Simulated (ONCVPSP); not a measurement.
# Potentials for Pt that differ in a few settings, part 2 of 2

Aim: generate and test one potential in full, then change a few of its settings and see what happens to hardness, ghosts and transferability.

ONCVPSP 4.0.1; first potential PBE, scalar-relativistic. Earlier steps stand in the parts before.

## Step 6: Changed: functional PBEsol; reference 5s2 5p6 5d9 6s0.75 6p0.25; waves 5s+6s: rc 1.80 bohr, ncon …

In full, the change is: functional PBEsol; reference 5s2 5p6 5d9 6s0.75 6p0.25; waves 5s+6s: rc 1.80 bohr, ncon 4, nbas 7, qcut 5.4 1/bohr, 3 projectors, debl 3.2 Ha; 5p+6p: rc 1.65 bohr, ncon 4, nbas 9, qcut 6.7 1/bohr, 2 projectors.

The input, Pt.dat:

```
# ATOM AND REFERENCE CONFIGURATION
# atsym  z   nc   nv     iexc    psfile
  Pt 78.00   10    5  -116133      upf
#
#   n    l    f
    1    0    2.00
    2    0    2.00
    2    1    6.00
    3    0    2.00
    3    1    6.00
    3    2   10.00
    4    0    2.00
    4    1    6.00
    4    2   10.00
    4    3   14.00
    5    0    2.00
    5    1    6.00
    5    2    9.00
    6    0    0.75
    6    1    0.25
#
# PSEUDOPOTENTIAL AND OPTIMIZATION
# lmax
    2
#
#   l,   rc,      ep,       ncon, nbas, qcut
    0    1.80    0.00    4    7    5.40
    1    1.65    0.00    4    9    6.70
    2    1.65    0.00    4    8   11.50
#
# LOCAL POTENTIAL
# lloc, lpopt,  rc(5),   dvloc0
    2    5    1.65    0.00
#
# VANDERBILT-KLEINMAN-BYLANDER PROJECTORs
# l, nproj, debl
    0    3    3.20
    1    2    1.80
    2    0    1.90
#
# MODEL CORE CHARGE
# icmod, fcfact, rcfact
    3    5.25    1.55
#
# LOG DERIVATIVE ANALYSIS
# epsh1, epsh2, depsh
   -5.00    5.00    0.04
#
# OUTPUT GRID
# rlmax, drl
    6.00    0.01
#
# TEST CONFIGURATIONS
# ncnf
    4
# nvcnf
#   n    l    f
    5
    5    0    2.00
    5    1    6.00
    5    2    9.00
    6    0    1.00
    6    1    0.00
#
    5
    5    0    2.00
    5    1    6.00
    5    2    9.00
    6    0    0.00
    6    1    0.00
#
    5
    5    0    2.00
    5    1    6.00
    5    2    8.00
    6    0    0.00
    6    1    0.00
#
    5
    5    0    2.00
    5    1    6.00
    5    2    7.00
    6    0    0.00
    6    1    0.00
#
```

Command:

```console
$ oncvpsp.x < Pt.dat > Pt.out
```

Output in Pt.out (without the consistency checks and plot data):

```text
ONCVPSP  (Optimized Norm-Conservinng Vanderbilt PSeudopotential)
scalar-relativistic version 4.0.1

#   n    l    f        energy (Ha)
    1    0    2.00    -2.8815848E+03
    2    0    2.00    -5.0624142E+02
    2    1    6.00    -4.3873205E+02
    3    0    2.00    -1.1892086E+02
    3    1    6.00    -9.9266015E+01
    3    2   10.00    -7.7959026E+01
    4    0    2.00    -2.5557824E+01
    4    1    6.00    -1.9112740E+01
    4    2   10.00    -1.1290816E+01
    4    3   14.00    -2.5981038E+00
    5    0    2.00    -3.7648960E+00
    5    1    6.00    -2.0805497E+00
    5    2    9.00    -2.4684171E-01
    6    0    0.75    -2.2488868E-01
    6    1    0.25    -4.0295278E-02

Reference configufation results
  iterations    33
  all-electron total energy (Ha)   -1.84083190D+04

Begin loop to  construct optimized pseudo wave functions
and semi-local pseudopoentials for all angular momenta

   Wellstate for l =  0  n =  8
     eigenvalue =   2.9751
     asymptotic potential =   3.4751
     half-point radius =  3.5907

Calculating optimized projector #   1

 for l=   0

    Fraction of norm inside rc  0.987556
    Optimizing pswf for qcut=   5.40 a_B^-1,  ecut=  14.55 Ha
    Residual kinetic energy error=  8.15D-05 Ha

    Energy error per electron        Cutoff
         Ha          eV             Ha
         0.01000     0.27211        6.41
         0.00100     0.02721        8.17
         0.00010     0.00272       13.93
         0.00001     0.00027       37.85

Calculating optimized projector #   2

 for l=   0

    Fraction of norm inside rc  0.125606
    Optimizing pswf for qcut=   5.40 a_B^-1,  ecut=  14.55 Ha
    Residual kinetic energy error=  4.26D-04 Ha

    Energy error per electron        Cutoff
         Ha          eV             Ha
         0.01000     0.27211        5.31
         0.00100     0.02721       11.70
         0.00010     0.00272       31.21
         0.00001     0.00027       51.98

Calculating optimized projector #   3

 for l=   0

    Fraction of norm inside rc  0.111073
    Optimizing pswf for qcut=   5.40 a_B^-1,  ecut=  14.55 Ha
    Residual kinetic energy error=  2.88D-03 Ha

    Energy error per electron        Cutoff
         Ha          eV             Ha
         0.01000     0.27211        9.67
         0.00100     0.02721       17.74
         0.00010     0.00272       46.05
         0.00001     0.00027       59.55

Calculating optimized projector #   1

 for l=   1

    Fraction of norm inside rc  0.914697
    Optimizing pswf for qcut=   6.71 a_B^-1,  ecut=  22.53 Ha
    Residual kinetic energy error=  1.60D-05 Ha

    Energy error per electron        Cutoff
         Ha          eV             Ha
         0.01000     0.27211       11.35
         0.00100     0.02721       14.17
         0.00010     0.00272       16.60
         0.00001     0.00027       42.62

Calculating optimized projector #   2

 for l=   1

    Fraction of norm inside rc  0.017202
    Optimizing pswf for qcut=   6.71 a_B^-1,  ecut=  22.53 Ha
    Residual kinetic energy error=  6.63D-06 Ha

    Energy error per electron        Cutoff
         Ha          eV             Ha
         0.01000     0.27211        7.13
         0.00100     0.02721       10.53
         0.00010     0.00272       13.39
         0.00001     0.00027       20.30

Calculating optimized projector #   1

 for l=   2

    Fraction of norm inside rc  0.568069
    Optimizing pswf for qcut=  11.50 a_B^-1,  ecut=  66.12 Ha
    Residual kinetic energy error=  8.51D-09 Ha

    Energy error per electron        Cutoff
         Ha          eV             Ha
         0.01000     0.27211       14.84
         0.00100     0.02721       19.05
         0.00010     0.00272       23.60
         0.00001     0.00027       39.72

Construct Vanderbilt / Kleinmman-Bylander projectors

B matrix Hermiticity error, ll=   0
   1   2    5.8786E-04
   1   3    1.1357E-03
   2   3   -2.1139E-04

  Orthonormal projector coefficients  5.4361E+00 -4.8607E+00  1.0762E+00

B matrix Hermiticity error, ll=   1
   1   2    1.5762E-04

  Orthonormal projector coefficients  1.5433E+00 -1.2017E+00

Model core correction analysis
  based on d2Exc/dn_idn_j

d2excae - all-electron derivatives

   -2.871947D-02   -2.475351D-02   -1.202204D-02   -1.594385D-03
   -5.211538D-04
   -2.475358D-02   -2.415427D-02   -1.486547D-02   -2.365569D-03
   -5.637919D-04
   -1.202214D-02   -1.486553D-02   -1.672235D-02   -1.079148D-02
   -4.178367D-03
   -1.594372D-03   -2.365418D-03   -1.078949D-02   -2.603030D-02
   -1.904054D-02
   -5.211594D-04   -5.637412D-04   -4.177199D-03   -1.904184D-02
   -3.425248D-02

d2excps - pseudofunction derivatives with no core correction

   -5.591085D-02   -3.462952D-02   -1.387677D-02   -3.872062D-03
   -8.830298D-04
   -3.463043D-02   -3.114210D-02   -1.719306D-02   -3.054462D-03
   -7.813064D-04
   -1.387692D-02   -1.719323D-02   -1.777801D-02   -1.090704D-02
   -4.241360D-03
   -3.873664D-03   -3.054347D-03   -1.090504D-02   -2.621501D-02
   -1.906387D-02
   -8.830910D-04   -7.812677D-04   -4.240190D-03   -1.906517D-02
   -3.426011D-02

rms 2nd derivative error    6.368291E-03

rmatch, rhocmatch    0.8213   17.0792

Teter function model core charge with specified parameters

d2excps - pseudofunction derivatives with core correction

   -2.519398D-02   -1.923909D-02   -9.309889D-03   -1.770129D-03
   -4.410069D-04
   -1.923909D-02   -1.991963D-02   -1.302728D-02   -2.287418D-03
   -5.030220D-04
   -9.309870D-03   -1.302725D-02   -1.591602D-02   -1.078325D-02
   -4.161321D-03
   -1.770108D-03   -2.287267D-03   -1.078126D-02   -2.606321D-02
   -1.903837D-02
   -4.410049D-04   -5.029673D-04   -4.160153D-03   -1.903967D-02
   -3.425095D-02

rms 2nd derivative error    2.129754E-03

Pseudoatom total energy -122.339485

Diagnostic tests using Vanderbilt-Kleinman-Bylander pseudopotentials
  1 or more projectors used as specified by nproj input data

   l    rcore       rmatch      e in        delta e   norm test  slope test

   0   1.8090016   1.8639268  -3.7648960   0.0000016   1.0003560   1.0003267
   0   1.8090016   1.8639268  -0.2248887   0.0000013   1.0000312   1.0000271
   0   1.8090016   1.8639268   2.9751113   0.0000057   1.0004575   1.0004575

   1   1.6537477   1.7039590  -2.0805497  -0.0000080   1.0003076   1.0003090
   1   1.6537477   1.7039590  -0.0402953   0.0000016   1.0000319   1.0000441

   2   1.6537477   1.7039590  -0.2468417  -0.0000016   1.0000003   1.0000082

 Testing for bound ghosts
   n   l    E NL Schr. Eq   E Basis Diag.   E Cutoff

   1   0       -3.764894       -3.764894     81.25
   2   0       -0.224887       -0.202393     81.25

   2   1       -2.080558       -2.080556    145.10
   3   1       -0.040294        0.105022    145.10

 Testing for highly-localized positive-energy ghosts
       l    <radius>/rc     E Basis Diag.   E Cutoff

Test configuration 0

   n   l     f        eae           eps        diff
   1   0  2.0000-2881.58483304
   2   0  2.0000 -506.24141998
   2   1  6.0000 -438.73204654
   3   0  2.0000 -118.92086347
   3   1  6.0000  -99.26601515
   3   2 10.0000  -77.95902612
   4   0  2.0000  -25.55782369
   4   1  6.0000  -19.11274007
   4   2 10.0000  -11.29081595
   4   3 14.0000   -2.59810378
   5   0  2.0000   -3.76489601   -3.76489438    1.62D-06
   5   1  6.0000   -2.08054972   -2.08055773   -8.00D-06
   5   2  9.0000   -0.24684171   -0.24684331   -1.60D-06
   6   0  0.7500   -0.22488868   -0.22488740    1.28D-06
   6   1  0.2500   -0.04029528   -0.04029370    1.58D-06

    Total energies and differences
      AE_ref= -1.84083190D+04  AE_tst= -1.84083190D+04  dif=  0.00D+00
      PS_ref= -1.22339485D+02  PS_tst= -1.22339485D+02  dif= -8.10D-13
      PSP excitation error=  8.10D-13

Test configuration 1

   n   l     f        eae           eps        diff
   1   0  2.0000-2881.56410020
   2   0  2.0000 -506.22110922
   2   1  6.0000 -438.71173483
   3   0  2.0000 -118.90040524
   3   1  6.0000  -99.24555742
   3   2 10.0000  -77.93861075
   4   0  2.0000  -25.53728080
   4   1  6.0000  -19.09220034
   4   2 10.0000  -11.27029216
   4   3 14.0000   -2.57756213
   5   0  2.0000   -3.74408267   -3.74351504    5.68D-04
   5   1  6.0000   -2.05947307   -2.05938340    8.97D-05
   5   2  9.0000   -0.22664960   -0.22668756   -3.80D-05
   6   0  1.0000   -0.20938898   -0.20932837    6.06D-05

    Total energies and differences
      AE_ref= -1.84083190D+04  AE_tst= -1.84083646D+04  dif= -4.56D-02
      PS_ref= -1.22339485D+02  PS_tst= -1.22385061D+02  dif= -4.56D-02
      PSP excitation error=  9.56D-06

Test configuration 2

   n   l     f        eae           eps        diff
   1   0  2.0000-2881.86673913
   2   0  2.0000 -506.52089190
   2   1  6.0000 -439.01158163
   3   0  2.0000 -119.20092683
   3   1  6.0000  -99.54608393
   3   2 10.0000  -78.23886955
   4   0  2.0000  -25.83826087
   4   1  6.0000  -19.39316677
   4   2 10.0000  -11.57116292
   4   3 14.0000   -2.87853606
   5   0  2.0000   -4.04671639   -4.04914118   -2.42D-03
   5   1  6.0000   -2.36403297   -2.36452917   -4.96D-04
   5   2  9.0000   -0.52674491   -0.52663949    1.05D-04

    Total energies and differences
      AE_ref= -1.84083190D+04  AE_tst= -1.84080255D+04  dif=  2.93D-01
      PS_ref= -1.22339485D+02  PS_tst= -1.22045776D+02  dif=  2.94D-01
      PSP excitation error= -2.35D-04

Test configuration 3

psatom: WARNING lschvkbb convergence error n,l,iter=   3   1   3
ea(ii),et,emin,emax -4.029370E-02 -4.432307E-02 -4.432307E-02 -4.432307E-02
run_config: WARNING for fully non-local PS atom, stg. 1
 WARNING no output for configuration 4

Test configuration 4

psatom: WARNING lschvkbb convergence error n,l,iter=   3   1   3
ea(ii),et,emin,emax -4.029370E-02 -4.432307E-02 -4.432307E-02 -4.432307E-02
run_config: WARNING for fully non-local PS atom, stg. 1
 WARNING no output for configuration 5
```

Run time: 3.8 s. Hardware: 1 thread, shared host.

2 tests gave no usable energy difference (5s2 5p6 5d8 6s0 6p0; 5s2 5p6 5d7 6s0 6p0).

Energies count from the reference configuration 5s2 5p6 5d9 6s0.75 6p0.25; the error is all-electron less pseudo.

```tsv
valence configuration	charge	ΔE all-electron (eV)	error AE − PS (meV)
5s2 5p6 5d9 6s1 6p0	0	-1.240	+0.3
5s2 5p6 5d9 6s0 6p0	+1	7.986	-6.4
```

Against the first potential, the loose cutoff stays at 19 Ha, the largest error in the tests that it solved is -6.4 meV (5s2 5p6 5d9 6s0 6p0) and there is no bound ghost.

## Step 7: Comparison

The summary covers parts 1 to 2.

Cutoffs, loose and tight: the cutoffs (Ha) at which the residual kinetic energy of the hardest occupied pseudo-wave falls to 1 and 0.1 mHa per electron; empty and scattering waves don't count. The number of plane waves in a given cell goes as the cutoff to the power 3/2; it is given for the loose cutoff, relative to the first potential. Test errors are all-electron less pseudo; runs with another core, reference, functional or relativity have tests of their own. The phase difference is the largest within 0.5 Ha of zero, over the channels with partial waves.

| change | outcome | cutoff, loose | cutoff, tight | plane waves, relative | bound ghosts | largest test error (meV) | phase difference near zero (rad) |
| --- | --- | --- | --- | --- | --- | --- | --- |
| first potential | generated | 19 Ha | 26 Ha | 1.00 | none | -21 | 0.006 |
| functional PBEsol; reference 5s2 5p6 5d9 6s0.75 6p0.25; waves 5s+6s: rc 1.80 bohr, ncon 4, nbas 7, qcut 5.4 1/bohr, 3 projectors, debl 3.2 Ha; 5p+6p: rc 1.65 bohr, ncon 4, nbas 9, qcut 6.7 1/bohr, 2 projectors | generated | 19 Ha | 31 Ha | 0.97 | none | -6.4 (2 tests unsolved) | 0.001 |

In words: 2 of the potentials share the lowest cutoff, 19 Ha.

The first potential by itself. The worst unpolarised test, 5s2 5p6 5d6, is off by 21 meV on 45.7 eV; by total energies transferability rates as good. It counts as of middling hardness, with 19 Ha needed at the looser tolerance. At the looser tolerance the 5d wave is the slowest; 5p needs 14 Ha. No bound ghost shows below the valence levels.
